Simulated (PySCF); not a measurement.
# C₃H₆N₂Si: core binding energies at several levels of theory

Aim: compute the core binding energies of C₃H₆N₂Si (`N#CC/C=N\[SiH3]`) at several levels, and see how far they spread and what each costs.

Programs: PySCF 2.14.0, with density-fitted response routines of our own. Each step states its level of theory. These are calculated values for one molecule in the gas phase, unless marked as measured. Atoms are numbered from 0 throughout.

### 1 Starting geometry

12 atoms, charge 0, multiplicity 1; geometry from: PBE0-D3(BJ)/def2-SVP.

Bonds of the start (Å): N0–C1 1.16, C1–C2 1.46, C2–C3 1.52, C3–N4 1.26, N4–Si5 1.75, C2–H6 1.10, C2–H7 1.11, C3–H8 1.11, Si5–H9 1.49, Si5–H10 1.50, Si5–H11 1.49.

### 2 X-ray photoelectron lines: SCAN, X2C

What the job is given:

```
{"job": {"kind": "xps"}, "charge": 0, "multiplicity": 1}
N     -3.143492     1.747698     0.111023
C     -2.362419     0.919203     0.315959
C     -1.369392    -0.123276     0.531377
C     -0.707666    -0.576700    -0.763592
N      0.508196    -0.845293    -0.932698
Si     1.926531    -0.792786     0.087522
H     -0.619015     0.219748     1.260175
H     -1.879211    -0.995860     0.978519
H     -1.414433    -0.693500    -1.609019
H      2.932502     0.057015    -0.607139
H      1.709288    -0.249572     1.471805
H      2.425312    -2.192393     0.199311
```

Method: delta-SCF UKS SCAN, pcX-2 on the ionised atom, pcseg-1 elsewhere, spin-free X2C.

Command:

```
$ OMP_NUM_THREADS=1 python probes_run.py task.json out
```

The driver reads the jobs from task.json and runs them one after another.

What it wrote:

```text
ground state, core basis on atom 0 (N), 149 functions
  cycle   1  E = -517.32081442  |g| = 5.71e-01
  cycle   2  E = -516.92080682  |g| = 1.42e+00
  cycle   3  E = -517.38595896  |g| = 2.18e-01
  cycle   4  E = -517.39589153  |g| = 8.83e-02
  cycle   5  E = -517.39726207  |g| = 4.51e-02
  cycle   6  E = -517.39772341  |g| = 8.72e-03
  cycle   7  E = -517.39774194  |g| = 4.37e-03
  cycle   8  E = -517.39774662  |g| = 7.51e-04
  cycle   9  E = -517.39774594  |g| = 2.20e-04
  E(ground) = -517.43988962 Eh
hole in N 1s of atom 0
  cycle   1  E = -501.79845763  |g| = 1.84e+00
  cycle   2  E = -496.91317850  |g| = 2.82e+00
  cycle   3  E = -500.65133485  |g| = 1.57e+00
  cycle   4  E = -502.42871986  |g| = 3.45e-01
  cycle   5  E = -502.44154813  |g| = 2.90e-01
  cycle   6  E = -502.50013165  |g| = 1.05e-01
  cycle   7  E = -502.50376594  |g| = 5.50e-02
  cycle   8  E = -502.50503891  |g| = 1.53e-02
  cycle   9  E = -502.50516818  |g| = 9.09e-03
  cycle  10  E = -502.50522226  |g| = 4.14e-03
  cycle  11  E = -502.50524696  |g| = 2.07e-03
  cycle  12  E = -502.50525712  |g| = 1.07e-03
  cycle  13  E = -502.50526047  |g| = 6.35e-04
  cycle  14  E = -502.50526249  |g| = 4.85e-04
  E(ion) = -502.54718793 Eh   <S^2> = 0.8103   hole on atom = 1.000   binding energy = 405.251 eV
ground state, core basis on atom 1 (C), 149 functions
  cycle   1  E = -517.38837862  |g| = 5.80e-02
  cycle   2  E = -517.38806640  |g| = 4.16e-02
  cycle   3  E = -517.38756037  |g| = 6.28e-02
  cycle   4  E = -517.38843609  |g| = 7.85e-03
  cycle   5  E = -517.38845142  |g| = 2.30e-03
  cycle   6  E = -517.38845204  |g| = 3.18e-04
  E(ground) = -517.43415619 Eh
hole in C 1s of atom 1
  cycle   1  E = -506.09225445  |g| = 1.50e+00
  cycle   2  E = -500.24390356  |g| = 2.85e+00
  cycle   3  E = -502.22687987  |g| = 1.94e+00
  cycle   4  E = -506.11636772  |g| = 1.04e+00
  cycle   5  E = -505.64658959  |g| = 1.18e+00
  cycle   6  E = -506.62736527  |g| = 1.44e-01
  cycle   7  E = -506.63503707  |g| = 1.06e-01
  cycle   8  E = -506.64113695  |g| = 2.46e-02
  cycle   9  E = -506.64153254  |g| = 1.55e-02
  cycle  10  E = -506.64166806  |g| = 7.42e-03
  cycle  11  E = -506.64173375  |g| = 4.48e-03
  cycle  12  E = -506.64178754  |g| = 2.40e-03
  cycle  13  E = -506.64179429  |g| = 1.35e-03
  cycle  14  E = -506.64179569  |g| = 5.28e-04
  cycle  15  E = -506.64179639  |g| = 3.03e-04
  E(ion) = -506.68518345 Eh   <S^2> = 0.8147   hole on atom = 1.000   binding energy = 292.494 eV
ground state, core basis on atom 2 (C), 149 functions
  cycle   1  E = -517.38436321  |g| = 6.12e-02
  cycle   2  E = -517.38352339  |g| = 6.61e-02
  cycle   3  E = -517.38367976  |g| = 6.04e-02
  cycle   4  E = -517.38449757  |g| = 9.69e-03
  cycle   5  E = -517.38451782  |g| = 9.29e-04
  cycle   6  E = -517.38451756  |g| = 5.60e-04
  cycle   7  E = -517.38451849  |g| = 7.10e-05
  E(ground) = -517.42815406 Eh
hole in C 1s of atom 2
  cycle   1  E = -506.06493318  |g| = 1.51e+00
  cycle   2  E = -504.16010142  |g| = 2.53e+00
  cycle   3  E = -506.12999373  |g| = 1.02e+00
  cycle   4  E = -506.45136379  |g| = 6.24e-01
  cycle   5  E = -506.61743209  |g| = 1.62e-01
  cycle   6  E = -506.62366267  |g| = 1.13e-01
  cycle   7  E = -506.62948378  |g| = 1.55e-02
  cycle   8  E = -506.62960704  |g| = 6.97e-03
  cycle   9  E = -506.62964021  |g| = 2.90e-03
  cycle  10  E = -506.62964921  |g| = 1.70e-03
  cycle  11  E = -506.62965611  |g| = 8.28e-04
  cycle  12  E = -506.62965939  |g| = 4.53e-04
  E(ion) = -506.67181529 Eh   <S^2> = 0.7695   hole on atom = 1.000   binding energy = 292.695 eV
ground state, core basis on atom 3 (C), 149 functions
  cycle   1  E = -517.38738735  |g| = 5.77e-02
  cycle   2  E = -517.38733749  |g| = 2.26e-02
  cycle   3  E = -517.38719734  |g| = 3.32e-02
  cycle   4  E = -517.38743811  |g| = 8.17e-03
  cycle   5  E = -517.38745387  |g| = 1.51e-03
  cycle   6  E = -517.38745439  |g| = 6.28e-04
  cycle   7  E = -517.38745447  |g| = 4.88e-05
  E(ground) = -517.43065675 Eh
hole in C 1s of atom 3
  cycle   1  E = -506.04772639  |g| = 1.51e+00
  cycle   2  E = -503.86862478  |g| = 2.37e+00
  cycle   3  E = -506.35563700  |g| = 6.88e-01
  cycle   4  E = -506.30461109  |g| = 7.87e-01
  cycle   5  E = -506.59121547  |g| = 2.54e-01
  cycle   6  E = -506.61938082  |g| = 1.29e-01
  cycle   7  E = -506.62491895  |g| = 7.27e-02
  cycle   8  E = -506.62766707  |g| = 1.20e-02
  cycle   9  E = -506.62783473  |g| = 7.83e-03
  cycle  10  E = -506.62796854  |g| = 5.18e-03
  cycle  11  E = -506.62806864  |g| = 3.02e-03
  cycle  12  E = -506.62809065  |g| = 1.41e-03
  cycle  13  E = -506.62809380  |g| = 4.67e-04
  E(ion) = -506.66932358 Eh   <S^2> = 0.8478   hole on atom = 1.000   binding energy = 292.831 eV
ground state, core basis on atom 4 (N), 149 functions
  cycle   1  E = -517.39961413  |g| = 7.53e-02
  cycle   2  E = -517.39931030  |g| = 4.43e-02
  cycle   3  E = -517.39880595  |g| = 6.44e-02
  cycle   4  E = -517.39971655  |g| = 1.13e-02
  cycle   5  E = -517.39974142  |g| = 4.51e-03
  cycle   6  E = -517.39974635  |g| = 6.05e-04
  cycle   7  E = -517.39974838  |g| = 1.31e-04
  E(ground) = -517.44136192 Eh
hole in N 1s of atom 4
  cycle   1  E = -501.80225971  |g| = 1.86e+00
  cycle   2  E = -499.42162690  |g| = 2.51e+00
  cycle   3  E = -501.82375990  |g| = 1.10e+00
  cycle   4  E = -502.36725996  |g| = 6.00e-01
  cycle   5  E = -502.40232179  |g| = 5.10e-01
  cycle   6  E = -502.52205174  |g| = 1.09e-01
  cycle   7  E = -502.52684242  |g| = 2.70e-02
  cycle   8  E = -502.52720051  |g| = 6.71e-03
  cycle   9  E = -502.52723129  |g| = 2.63e-03
  cycle  10  E = -502.52723590  |g| = 1.34e-03
  cycle  11  E = -502.52723785  |g| = 5.51e-04
  cycle  12  E = -502.52723816  |g| = 1.80e-04
  E(ion) = -502.56716761 Eh   <S^2> = 0.7790   hole on atom = 1.000   binding energy = 404.747 eV
ground state, core basis on atom 5 (Si), 160 functions
  cycle   1  E = -517.48099692  |g| = 2.88e-01
  cycle   2  E = -517.48101684  |g| = 4.24e-02
  cycle   3  E = -517.48069821  |g| = 4.84e-02
  cycle   4  E = -517.48107115  |g| = 2.53e-02
  cycle   5  E = -517.48121483  |g| = 4.68e-03
  cycle   6  E = -517.48122041  |g| = 1.69e-03
  cycle   7  E = -517.48122196  |g| = 2.62e-04
  E(ground) = -517.48241071 Eh
hole in Si 1s of atom 5
  cycle   1  E = -448.53183778  |g| = 4.35e+00
  cycle   2  E = -447.57690528  |g| = 2.46e+00
  cycle   3  E = -440.92462413  |g| = 2.76e+00
  cycle   4  E = -449.33512729  |g| = 6.74e-01
  cycle   5  E = -449.38691942  |g| = 6.01e-01
  cycle   6  E = -449.57222836  |g| = 1.68e-01
  cycle   7  E = -449.58534248  |g| = 6.06e-02
  cycle   8  E = -449.58659118  |g| = 3.71e-02
  cycle   9  E = -449.58709938  |g| = 1.73e-02
  cycle  10  E = -449.58723533  |g| = 4.81e-03
  cycle  11  E = -449.58724604  |g| = 7.61e-04
  cycle  12  E = -449.58724596  |g| = 2.61e-04
  E(ion) = -449.59609702 Eh   <S^2> = 0.7524   hole on atom = 1.000   binding energy = 1847.281 eV
hole in Si 2p of atom 5
  cycle   1  E = -513.19126394  |g| = 1.23e+00
  cycle   2  E = -512.84727437  |g| = 1.22e+00
  cycle   3  E = -513.40605340  |g| = 4.14e-01
  cycle   4  E = -513.49333689  |g| = 2.08e-01
  cycle   5  E = -513.50625986  |g| = 1.23e-01
  cycle   6  E = -513.51230222  |g| = 5.29e-02
  cycle   7  E = -513.51349383  |g| = 2.23e-02
  cycle   8  E = -513.51370695  |g| = 6.51e-03
  cycle   9  E = -513.51372648  |g| = 1.41e-03
  cycle  10  E = -513.51372737  |g| = 3.23e-04
  E(ion) = -513.52576511 Eh   <S^2> = 0.7519   hole on atom = 1.003   binding energy = 107.666 eV
  2p3/2 = 107.436 eV   2p1/2 = 108.060 eV
```

Wall time 52 s (1 thread of Arm Neoverse V1, shared host); peak memory 0.54 GiB.

Binding energies by hole, beside the orbital energy of the ground state; the difference holds orbital relaxation and, for a density functional, its self-interaction error:

```csv
hole,stands for,environment,ΔSCF (eV; 2p as the shell's mean),−ε (eV),⟨S²⟩
N1s on N0,N0,nitrile nitrogen,405.25,386.3,0.810
C1s on C1,C1,nitrile carbon,292.49,275.0,0.815
C1s on C2,C2,sp3 CH2 α to a nitrile,292.69,275.7,0.769
C1s on C3,C3,C=N carbon,292.83,276.2,0.848
N1s on N4,N4,imine nitrogen,404.75,386.3,0.779
Si1s on Si5,Si5,"silicon bonded to N, 3 H",1847.28,1794.0,0.752
Si2p on Si5,Si5,"silicon bonded to N, 3 H",107.64,96.8,0.752
```

With the spin-orbit splitting: Si5 2p3/2 107.44, 2p1/2 108.06 eV. The table gives each 2p level as the mean over the whole 2p shell (two parts 2p3/2, one part 2p1/2), which differs a little from the single hole in the log.

### 3 Core-electron binding energies: B3LYP, X2C

Settings changed since step 2:

```diff
@@ -1,2 +1,2 @@
-{"job": {"kind": "xps"}, "charge": 0, "multiplicity": 1}
+{"job": {"kind": "xps", "xc": "B3LYP"}, "charge": 0, "multiplicity": 1}
 N     -3.143492     1.747698     0.111023
```

Level: delta-SCF UKS B3LYP, pcX-2 on the ionised atom, pcseg-1 elsewhere, spin-free X2C.

What it wrote:

```text
ground state, core basis on atom 0 (N), 149 functions
  cycle   1  E = -517.46226209  |g| = 5.96e-01
  cycle   2  E = -517.08229762  |g| = 1.43e+00
  cycle   3  E = -517.54466422  |g| = 1.10e-01
  cycle   4  E = -517.54665531  |g| = 6.83e-02
  cycle   5  E = -517.54751396  |g| = 2.95e-02
  cycle   6  E = -517.54771391  |g| = 3.03e-03
  cycle   7  E = -517.54771614  |g| = 1.29e-03
  cycle   8  E = -517.54771669  |g| = 2.22e-04
  E(ground) = -517.54779882 Eh
hole in N 1s of atom 0
  cycle   1  E = -501.95526287  |g| = 1.85e+00
  cycle   2  E = -497.23874769  |g| = 2.86e+00
  cycle   3  E = -501.80790833  |g| = 1.20e+00
  cycle   4  E = -502.43497993  |g| = 7.09e-01
  cycle   5  E = -502.62171322  |g| = 2.50e-01
  cycle   6  E = -502.64385632  |g| = 1.02e-01
  cycle   7  E = -502.64934209  |g| = 2.20e-02
  cycle   8  E = -502.64957736  |g| = 1.36e-02
  cycle   9  E = -502.64965697  |g| = 4.62e-03
  cycle  10  E = -502.64967171  |g| = 1.53e-03
  cycle  11  E = -502.64967683  |g| = 1.00e-03
  cycle  12  E = -502.64967807  |g| = 4.30e-04
  E(ion) = -502.64977383 Eh   <S^2> = 0.7768   hole on atom = 1.000   binding energy = 405.396 eV
ground state, core basis on atom 1 (C), 149 functions
  cycle   1  E = -517.54039057  |g| = 5.46e-02
  cycle   2  E = -517.53885504  |g| = 9.23e-02
  cycle   3  E = -517.54053814  |g| = 2.47e-02
  cycle   4  E = -517.54066510  |g| = 4.90e-03
  cycle   5  E = -517.54067024  |g| = 1.40e-03
  cycle   6  E = -517.54067176  |g| = 1.17e-04
  E(ground) = -517.54078610 Eh
hole in C 1s of atom 1
  cycle   1  E = -506.24542036  |g| = 1.51e+00
  cycle   2  E = -500.64644526  |g| = 2.82e+00
  cycle   3  E = -502.77857644  |g| = 1.98e+00
  cycle   4  E = -506.44522596  |g| = 8.46e-01
  cycle   5  E = -506.59114598  |g| = 5.91e-01
  cycle   6  E = -506.75701196  |g| = 2.19e-01
  cycle   7  E = -506.77936233  |g| = 6.87e-02
  cycle   8  E = -506.78155492  |g| = 2.97e-02
  cycle   9  E = -506.78196037  |g| = 1.37e-02
  cycle  10  E = -506.78209466  |g| = 5.92e-03
  cycle  11  E = -506.78213785  |g| = 2.12e-03
  cycle  12  E = -506.78214975  |g| = 1.30e-03
  cycle  13  E = -506.78215595  |g| = 6.47e-04
  cycle  14  E = -506.78215671  |g| = 1.89e-04
  E(ion) = -506.78230813 Eh   <S^2> = 0.7798   hole on atom = 1.000   binding energy = 292.753 eV
ground state, core basis on atom 2 (C), 149 functions
  cycle   1  E = -517.53518339  |g| = 4.31e-02
  cycle   2  E = -517.53514425  |g| = 2.09e-02
  cycle   3  E = -517.53515273  |g| = 2.02e-02
  cycle   4  E = -517.53523665  |g| = 6.22e-03
  cycle   5  E = -517.53524582  |g| = 4.33e-04
  E(ground) = -517.53536037 Eh
hole in C 1s of atom 2
  cycle   1  E = -506.22040440  |g| = 1.52e+00
  cycle   2  E = -505.02730855  |g| = 2.18e+00
  cycle   3  E = -506.48011108  |g| = 8.17e-01
  cycle   4  E = -506.66659328  |g| = 5.05e-01
  cycle   5  E = -506.77224537  |g| = 9.69e-02
  cycle   6  E = -506.77452884  |g| = 6.49e-02
  cycle   7  E = -506.77634874  |g| = 7.75e-03
  cycle   8  E = -506.77638082  |g| = 1.90e-03
  cycle   9  E = -506.77638332  |g| = 7.60e-04
  cycle  10  E = -506.77638390  |g| = 4.35e-04
  E(ion) = -506.77650793 Eh   <S^2> = 0.7597   hole on atom = 1.000   binding energy = 292.763 eV
ground state, core basis on atom 3 (C), 149 functions
  cycle   1  E = -517.53828817  |g| = 4.55e-02
  cycle   2  E = -517.53816446  |g| = 3.16e-02
  cycle   3  E = -517.53826079  |g| = 2.42e-02
  cycle   4  E = -517.53837889  |g| = 7.08e-03
  cycle   5  E = -517.53839288  |g| = 4.82e-04
  E(ground) = -517.53831385 Eh
hole in C 1s of atom 3
  cycle   1  E = -506.20420598  |g| = 1.51e+00
  cycle   2  E = -504.46414300  |g| = 2.26e+00
  cycle   3  E = -506.61005873  |g| = 5.36e-01
  cycle   4  E = -506.67223219  |g| = 4.70e-01
  cycle   5  E = -506.75667997  |g| = 1.87e-01
  cycle   6  E = -506.77042834  |g| = 7.25e-02
  cycle   7  E = -506.77258551  |g| = 1.23e-02
  cycle   8  E = -506.77269523  |g| = 5.28e-03
  cycle   9  E = -506.77273157  |g| = 2.49e-03
  cycle  10  E = -506.77275332  |g| = 1.52e-03
  cycle  11  E = -506.77276234  |g| = 4.16e-04
  E(ion) = -506.77268407 Eh   <S^2> = 0.7815   hole on atom = 1.000   binding energy = 292.948 eV
ground state, core basis on atom 4 (N), 149 functions
  cycle   1  E = -517.54931576  |g| = 5.78e-02
  cycle   2  E = -517.54872923  |g| = 5.96e-02
  cycle   3  E = -517.54924984  |g| = 3.40e-02
  cycle   4  E = -517.54948868  |g| = 5.26e-03
  cycle   5  E = -517.54949450  |g| = 1.46e-03
  cycle   6  E = -517.54949437  |g| = 1.29e-04
  E(ground) = -517.54929567 Eh
hole in N 1s of atom 4
  cycle   1  E = -501.96286943  |g| = 1.87e+00
  cycle   2  E = -500.00080809  |g| = 2.47e+00
  cycle   3  E = -502.31536411  |g| = 8.09e-01
  cycle   4  E = -502.53881175  |g| = 5.67e-01
  cycle   5  E = -502.63415431  |g| = 3.12e-01
  cycle   6  E = -502.67616913  |g| = 8.15e-02
  cycle   7  E = -502.67876452  |g| = 1.12e-02
  cycle   8  E = -502.67883541  |g| = 3.53e-03
  cycle   9  E = -502.67884570  |g| = 1.01e-03
  cycle  10  E = -502.67884803  |g| = 3.91e-04
  E(ion) = -502.67856569 Eh   <S^2> = 0.7652   hole on atom = 1.000   binding energy = 404.653 eV
ground state, core basis on atom 5 (Si), 160 functions
  cycle   1  E = -517.60477263  |g| = 1.67e-01
  cycle   2  E = -517.60470159  |g| = 5.28e-02
  cycle   3  E = -517.60442829  |g| = 5.69e-02
  cycle   4  E = -517.60504375  |g| = 1.77e-02
  cycle   5  E = -517.60510588  |g| = 3.90e-03
  cycle   6  E = -517.60511077  |g| = 1.24e-03
  cycle   7  E = -517.60511042  |g| = 1.65e-04
  E(ground) = -517.60503278 Eh
hole in Si 1s of atom 5
  cycle   1  E = -448.69334374  |g| = 4.39e+00
  cycle   2  E = -448.97658829  |g| = 2.02e+00
  cycle   3  E = -449.53102270  |g| = 6.58e-01
  cycle   4  E = -449.72203583  |g| = 2.85e-01
  cycle   5  E = -449.76289554  |g| = 9.74e-02
  cycle   6  E = -449.76658734  |g| = 3.66e-02
  cycle   7  E = -449.76714882  |g| = 9.51e-03
  cycle   8  E = -449.76719483  |g| = 2.68e-03
  cycle   9  E = -449.76719781  |g| = 1.51e-03
  cycle  10  E = -449.76719829  |g| = 2.14e-04
  E(ion) = -449.76710299 Eh   <S^2> = 0.7518   hole on atom = 1.000   binding energy = 1845.964 eV
hole in Si 2p of atom 5
  cycle   1  E = -513.32288125  |g| = 1.22e+00
  cycle   2  E = -513.30355032  |g| = 1.00e+00
  cycle   3  E = -513.61678665  |g| = 2.34e-01
  cycle   4  E = -513.64447206  |g| = 8.94e-02
  cycle   5  E = -513.64794793  |g| = 3.75e-02
  cycle   6  E = -513.64847607  |g| = 1.50e-02
  cycle   7  E = -513.64858284  |g| = 2.57e-03
  cycle   8  E = -513.64858439  |g| = 2.00e-03
  cycle   9  E = -513.64858592  |g| = 4.29e-04
  E(ion) = -513.64847946 Eh   <S^2> = 0.7522   hole on atom = 1.002   binding energy = 107.663 eV
  2p3/2 = 107.437 eV   2p1/2 = 108.056 eV
```


Binding energies by hole, beside the orbital energy of the ground state; the difference holds orbital relaxation and, for a density functional, its self-interaction error:

```csv
hole,stands for,environment,ΔSCF (eV; 2p as the shell's mean),−ε (eV),⟨S²⟩
N1s on N0,N0,nitrile nitrogen,405.40,390.1,0.777
C1s on C1,C1,nitrile carbon,292.75,278.4,0.780
C1s on C2,C2,sp3 CH2 α to a nitrile,292.76,279.0,0.760
C1s on C3,C3,C=N carbon,292.95,279.5,0.782
N1s on N4,N4,imine nitrogen,404.65,390.0,0.765
Si1s on Si5,Si5,"silicon bonded to N, 3 H",1845.96,1803.5,0.752
Si2p on Si5,Si5,"silicon bonded to N, 3 H",107.64,99.4,0.752
```

With the spin-orbit splitting: Si5 2p3/2 107.44, 2p1/2 108.06 eV. The table gives each 2p level as the mean over the whole 2p shell (two parts 2p3/2, one part 2p1/2), which differs a little from the single hole in the log.

(Part 1 of 4 ends here.)
